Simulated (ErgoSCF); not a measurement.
**InH2O (SMILES [OH][InH]) at UHF/3-21G**

Aim: the vertical ionisation energy of InH2O at UHF/3-21G, from 2 runs. 

The results are computed with ErgoSCF 3.8.

5 further runs of the same task are left out: 2 that didn't finish, 3 set aside as unsound or not needed.

## Step 1: The system as given

InH2O: 4 atoms, total charge 0, spin state doublet. As SMILES, `[OH][InH]`. The shape is that of a PBE0-D4/def2-TZVP optimisation.

Bond lengths: O1–In2 2.003 Å, O1–H3 0.960 Å, In2–H4 1.767 Å. Angles: O1–In2–H4 113.8°, In2–O1–H3 115.0°.

## Step 2: A single-point energy at UHF/3-21G

Input file mol.xyz:

```xyz
4

O     -0.298400    -1.020600     0.295000
In     0.563900     0.746600    -0.088500
H      0.236800    -1.629400     0.809100
H     -0.446700     1.843000    -1.036000
```

The basis set 3-21G is read from a file made from the Basis Set Exchange's data (not shown).

Command:

```
ergo -m mol.xyz -e 'set_nthreads(1)' -e 'scf.output_mulliken_pop = 1' -e 'use_6_d_functions = 1' -e 'basis = "3-21G"' -e 'tmpdir = "."' -e 'spin_polarization = 1' -e 'scf.use_diagonalization = 1' -e 'scf.max_number_of_iterations = 80' -e 'run "HF"'
```

Standard output:

```text
INMA ERGO version 3.8
INMA  output_mulliken_pop := 1
INMA  use_6_d_functions := 1
INMA  basis := 3-21G
INMA Basis really set to 3-21G
INMA  spin_polarization := 1
INMA  use_diagonalization := 1
INMA  max_number_of_iterations := 80
INMA running HF
INMA Running HF
INSC SCF_general constructor, number of basis functions: 46
INSC Min internuclear distance:      1.81392 a.u.  =      0.95988 Angstrom
INSC Max internuclear distance:      7.54214 a.u.  =      3.99113 Angstrom
INSC Euclidean norm of overlap matrix =          4.04767913872  (acc 1.49e-08)
INSC Euclidean norm of invCholFactor after truncation =         28.02181766369
INSC Beginning of SCF cycle 1
INSC nuclearEnergy, energy_2el, energy = 134.226960, 1384.792974, -4781.428206
INSC Energy   1 =      -4781.42820565455
INSC maxabs FDS-SDF (alpha) is      172
INSC maxabs FDS-SDF (beta ) is      167
INDE E_HOMO =         -0.73944919064
INDE E_LUMO =         -0.46583762893
INDE E_HOMO =         -1.52992701180
INDE E_LUMO =         -0.71517608261
INSC <S2>_exact =   0.750, <S2> =          0.75012590252
INSC Beginning of SCF cycle 2
INSC nuclearEnergy, energy_2el, energy = 134.226960, 2436.498621, -5767.932040
INSC Energy   2 =      -5767.93203963303
INSC maxabs FDS-SDF (alpha) is    0.494
INSC maxabs FDS-SDF (beta ) is    0.505
INSC using DIIS to get combined Fock matrix, number of iters used for DIIS:  2
INDE E_HOMO =          0.17834859754
INDE E_LUMO =          0.21680739435
INDE E_HOMO =         -0.11921425718
INDE E_LUMO =          0.18864269286
INSC <S2>_exact =   0.750, <S2> =          0.75124536171
INSC Beginning of SCF cycle 3
INSC nuclearEnergy, energy_2el, energy = 134.226960, 2083.247325, -5714.068980
INSC Energy   3 =      -5714.06898046002  ( diff     53.863059173005240 )
INSC maxabs FDS-SDF (alpha) is    0.733
INSC maxabs FDS-SDF (beta ) is    0.803
INSC restarting DIIS because energy did not improve.
INSC mixing best Fock matrix so far with next one, stepLength =   0.400000
INDE E_HOMO =         -0.87095208904
INDE E_LUMO =         -0.72981902966
INDE E_HOMO =         -1.13588014914
INDE E_LUMO =         -0.84172536187
INSC <S2>_exact =   0.750, <S2> =          0.75279412529
INSC Beginning of SCF cycle 4
INSC nuclearEnergy, energy_2el, energy = 134.226960, 2418.014227, -5782.407152
INSC Energy   4 =      -5782.40715157001  ( diff    -14.475111936986650 )
INSC maxabs FDS-SDF (alpha) is     0.44
INSC maxabs FDS-SDF (beta ) is    0.497
INSC mixing best Fock matrix so far with next one, stepLength =   0.400000
INSC increased steplength by factor 1.1, stepLength =   0.440000
INDE E_HOMO =         -0.58629270657
INDE E_LUMO =         -0.47707012428
INDE E_HOMO =         -1.01118727429
INDE E_LUMO =         -0.54828417715
INSC <S2>_exact =   0.750, <S2> =          0.75608961435
INSC Beginning of SCF cycle 5
INSC nuclearEnergy, energy_2el, energy = 134.226960, 2391.101354, -5788.173095
INSC Energy   5 =      -5788.17309483703  ( diff     -5.765943267013427 )
INSC maxabs FDS-SDF (alpha) is    0.482
INSC maxabs FDS-SDF (beta ) is    0.474
INSC mixing best Fock matrix so far with next one, stepLength =   0.440000
INSC increased steplength by factor 1.1, stepLength =   0.484000
INDE E_HOMO =         -0.37548255102
INDE E_LUMO =         -0.12907453457
INDE E_HOMO =         -0.45682702978
INDE E_LUMO =         -0.21939183854
INSC <S2>_exact =   0.750, <S2> =          0.75906742962
INSC Beginning of SCF cycle 6
INSC nuclearEnergy, energy_2el, energy = 134.226960, 2371.720518, -5789.951750
INSC Energy   6 =      -5789.95174988769  ( diff     -1.778655050666202 )
INSC maxabs FDS-SDF (alpha) is    0.097
INSC maxabs FDS-SDF (beta ) is    0.107
INSC mixing best Fock matrix so far with next one, stepLength =   0.484000
INSC increased steplength by factor 1.1, stepLength =   0.532400
INDE E_HOMO =         -0.26023887848
INDE E_LUMO =          0.01736694583
INDE E_HOMO =         -0.36061078465
INDE E_LUMO =         -0.06271046637
INSC <S2>_exact =   0.750, <S2> =          0.76127742625
INSC Beginning of SCF cycle 7
INSC nuclearEnergy, energy_2el, energy = 134.226960, 2357.660764, -5790.468527
INSC Energy   7 =      -5790.46852723241  ( diff     -0.516777344719230 )
INSC maxabs FDS-SDF (alpha) is    0.048
INSC maxabs FDS-SDF (beta ) is   0.0685
INSC mixing best Fock matrix so far with next one, stepLength =   0.532400
INSC increased steplength by factor 1.1, stepLength =   0.585640
INDE E_HOMO =         -0.23610661053
INDE E_LUMO =          0.05393276162
INDE E_HOMO =         -0.34742905823
INDE E_LUMO =          0.00152594283
INSC <S2>_exact =   0.750, <S2> =          0.76587475465
INSC Beginning of SCF cycle 8
INSC nuclearEnergy, energy_2el, energy = 134.226960, 2349.183018, -5790.622661
INSC Energy   8 =      -5790.62266103095  ( diff     -0.154133798538169 )
INSC maxabs FDS-SDF (alpha) is    0.024
INSC maxabs FDS-SDF (beta ) is   0.0388
INSC using DIIS to get combined Fock matrix, number of iters used for DIIS:  1
INDE E_HOMO =         -0.25904198252
INDE E_LUMO =          0.05649511832
INDE E_HOMO =         -0.36042306551
INDE E_LUMO =          0.03065626206
INSC <S2>_exact =   0.750, <S2> =          0.77296911036
INSC Beginning of SCF cycle 9
INSC nuclearEnergy, energy_2el, energy = 134.226960, 2341.604628, -5790.670975
INSC Energy   9 =      -5790.67097520426  ( diff     -0.048314173311155 )
INSC maxabs FDS-SDF (alpha) is  0.00836
INSC maxabs FDS-SDF (beta ) is   0.0115
INSC using DIIS to get combined Fock matrix, number of iters used for DIIS:  2
INDE E_HOMO =         -0.28812205634
INDE E_LUMO =          0.03579251985
INDE E_HOMO =         -0.38816367871
INDE E_LUMO =          0.01475914452
INSC <S2>_exact =   0.750, <S2> =          0.77326226070
INSC Beginning of SCF cycle 10
INSC nuclearEnergy, energy_2el, energy = 134.226960, 2341.318139, -5790.673416
INSC Energy  10 =      -5790.67341599940  ( diff     -0.002440795133225 )
INSC maxabs FDS-SDF (alpha) is  0.00396
INSC maxabs FDS-SDF (beta ) is   0.0062
INSC using DIIS to get combined Fock matrix, number of iters used for DIIS:  3
INDE E_HOMO =         -0.29135377475
INDE E_LUMO =          0.03286827103
INDE E_HOMO =         -0.39437036229
INDE E_LUMO =          0.01497842599
INSC <S2>_exact =   0.750, <S2> =          0.77014499518
INSC Beginning of SCF cycle 11
INSC nuclearEnergy, energy_2el, energy = 134.226960, 2341.105011, -5790.674319
INSC Energy  11 =      -5790.67431933511  ( diff     -0.000903335710973 )
INSC maxabs FDS-SDF (alpha) is  0.00278
INSC maxabs FDS-SDF (beta ) is  0.00352
INSC using DIIS to get combined Fock matrix, number of iters used for DIIS:  4
INDE E_HOMO =         -0.29054944029
INDE E_LUMO =          0.03292538938
INDE E_HOMO =         -0.39626056241
INDE E_LUMO =          0.01521317145
INSC <S2>_exact =   0.750, <S2> =          0.76632319806
INSC Beginning of SCF cycle 12
INSC nuclearEnergy, energy_2el, energy = 134.226960, 2341.100221, -5790.674554
INSC Energy  12 =      -5790.67455412810  ( diff     -0.000234792996707 )
INSC maxabs FDS-SDF (alpha) is  0.00182
INSC maxabs FDS-SDF (beta ) is  0.00208
INSC using DIIS to get combined Fock matrix, number of iters used for DIIS:  5
INDE E_HOMO =         -0.28987100500
INDE E_LUMO =          0.03286405599
INDE E_HOMO =         -0.39652141143
INDE E_LUMO =          0.01517980457
INSC <S2>_exact =   0.750, <S2> =          0.76300671461
INSC Beginning of SCF cycle 13
INSC nuclearEnergy, energy_2el, energy = 134.226960, 2341.080938, -5790.674659
INSC Energy  13 =      -5790.67465931898  ( diff     -0.000105190874820 )
INSC maxabs FDS-SDF (alpha) is 0.000857
INSC maxabs FDS-SDF (beta ) is 0.000952
INSC using DIIS to get combined Fock matrix, number of iters used for DIIS:  6
INDE E_HOMO =         -0.28991050535
INDE E_LUMO =          0.03240224426
INDE E_HOMO =         -0.39777985493
INDE E_LUMO =          0.01484938425
INSC <S2>_exact =   0.750, <S2> =          0.76100940497
INSC Beginning of SCF cycle 14
INSC nuclearEnergy, energy_2el, energy = 134.226960, 2341.069623, -5790.674681
INSC Energy  14 =      -5790.67468092911  ( diff     -0.000021610134354 )
INSC maxabs FDS-SDF (alpha) is 0.000133
INSC maxabs FDS-SDF (beta ) is 0.000159
INSC using DIIS to get combined Fock matrix, number of iters used for DIIS:  7
INDE E_HOMO =         -0.28978873623
INDE E_LUMO =          0.03238913284
INDE E_HOMO =         -0.39769552203
INDE E_LUMO =          0.01472755277
INSC <S2>_exact =   0.750, <S2> =          0.76089421289
INSC Beginning of SCF cycle 15
INSC nuclearEnergy, energy_2el, energy = 134.226960, 2341.068232, -5790.674682
INSC Energy  15 =      -5790.67468161942  ( diff     -0.000000690308298 )
INSC maxabs FDS-SDF (alpha) is 7.31e-05
INSC maxabs FDS-SDF (beta ) is 6.86e-05
INSC using DIIS to get combined Fock matrix, number of iters used for DIIS:  8
INDE E_HOMO =         -0.28982766862
INDE E_LUMO =          0.03237466389
INDE E_HOMO =         -0.39769239364
INDE E_LUMO =          0.01477022442
INSC <S2>_exact =   0.750, <S2> =          0.76088128557
INSC Beginning of SCF cycle 16
INSC nuclearEnergy, energy_2el, energy = 134.226960, 2341.068078, -5790.674682
INSC Energy  16 =      -5790.67468181099  ( diff     -0.000000191568688 )
INSC maxabs FDS-SDF (alpha) is 2.85e-05
INSC maxabs FDS-SDF (beta ) is 2.59e-05
INSC using DIIS to get combined Fock matrix, number of iters used for DIIS:  9
INDE E_HOMO =         -0.28980538138
INDE E_LUMO =          0.03238150476
INDE E_HOMO =         -0.39762958829
INDE E_LUMO =          0.01475668763
INSC <S2>_exact =   0.750, <S2> =          0.76089076158
INSC Beginning of SCF cycle 17
INSC nuclearEnergy, energy_2el, energy = 134.226960, 2341.068134, -5790.674682
INSC Energy  17 =      -5790.67468185459  ( diff     -0.000000043604814 )
INSC maxabs FDS-SDF (alpha) is 6.86e-06
INSC maxabs FDS-SDF (beta ) is 8.54e-06
INSC using DIIS to get combined Fock matrix, number of iters used for DIIS: 10
INDE E_HOMO =         -0.28981470892
INDE E_LUMO =          0.03237895514
INDE E_HOMO =         -0.39762048488
INDE E_LUMO =          0.01476494242
INSC <S2>_exact =   0.750, <S2> =          0.76089868746
INSC Beginning of SCF cycle 18
INSC nuclearEnergy, energy_2el, energy = 134.226960, 2341.068238, -5790.674682
INSC Energy  18 =      -5790.67468185859  ( diff     -0.000000003998139 )
INSC maxabs FDS-SDF (alpha) is 2.37e-06
INSC maxabs FDS-SDF (beta ) is 3.34e-06
INSC using DIIS to get combined Fock matrix, number of iters used for DIIS: 10
INDE E_HOMO =         -0.28981179414
INDE E_LUMO =          0.03238010029
INDE E_HOMO =         -0.39761171596
INDE E_LUMO =          0.01476511176
INSC <S2>_exact =   0.750, <S2> =          0.76090234281
INSC Beginning of SCF cycle 19
INSC nuclearEnergy, energy_2el, energy = 134.226960, 2341.068275, -5790.674682
INSC Energy  19 =      -5790.67468185918  ( diff     -0.000000000587534 )
INSC maxabs FDS-SDF (alpha) is 9.17e-07
INSC maxabs FDS-SDF (beta ) is 1.14e-06
INSC using DIIS to get combined Fock matrix, number of iters used for DIIS: 10
INDE E_HOMO =         -0.28981205036
INDE E_LUMO =          0.03237979624
INDE E_HOMO =         -0.39760971889
INDE E_LUMO =          0.01476553002
INSC <S2>_exact =   0.750, <S2> =          0.76090309661
INSC Beginning of SCF cycle 20
INSC nuclearEnergy, energy_2el, energy = 134.226960, 2341.068284, -5790.674682
INSC Energy  20 =      -5790.67468185924  ( diff     -0.000000000063665 )
INSC maxabs FDS-SDF (alpha) is 3.98e-07
INSC maxabs FDS-SDF (beta ) is 3.48e-07
INSC using DIIS to get combined Fock matrix, number of iters used for DIIS: 10
INDE E_HOMO =         -0.28981190885
INDE E_LUMO =          0.03237985368
INDE E_HOMO =         -0.39760926198
INDE E_LUMO =          0.01476559118
INSC <S2>_exact =   0.750, <S2> =          0.76090311166
INSC Beginning of SCF cycle 21
INSC nuclearEnergy, energy_2el, energy = 134.226960, 2341.068285, -5790.674682
INSC Energy  21 =      -5790.67468185925  ( diff     -0.000000000007276 )
INSC maxabs FDS-SDF (alpha) is 1.19e-07
INSC maxabs FDS-SDF (beta ) is 9.52e-08
RESC CONVERGED after  21 iterations.
RESC FINAL ENERGY:      -5790.67468185925
RESC FINAL <S2> =          0.76090311166
TISC Main SCF loop took     10.31 usr cpu s       0.11 sys cpu s      10.42 wall s
INSC SCF: dipole_moment_x [atomic units] =       0.99604603
INSC SCF: dipole_moment_y [atomic units] =       0.23594343
INSC SCF: dipole_moment_z [atomic units] =       0.35316045
INSC Sum of Mulliken charges (electrons):      59.0000000
INSC Mulliken charge of atom 0 =      -0.8338655
INSC Mulliken charge of atom 1 =       0.6996717
INSC Mulliken charge of atom 2 =       0.3577559
INSC Mulliken charge of atom 3 =      -0.2235622
INSC Sum of Mulliken atomic charges:       0.0000000
INSC Mulliken spin density of atom 0 =       0.0922690
INSC Mulliken spin density of atom 1 =       0.7179040
INSC Mulliken spin density of atom 2 =      -0.0148433
INSC Mulliken spin density of atom 3 =       0.2046703
INSC Sum of Mulliken atomic spin densities:       1.0000000
```

Run time: 11 s. Hardware: 1 thread of AMD EPYC 7B13 (Zen 3), shared host; peak memory 0.26 GiB.

[end of part 1 of 2]
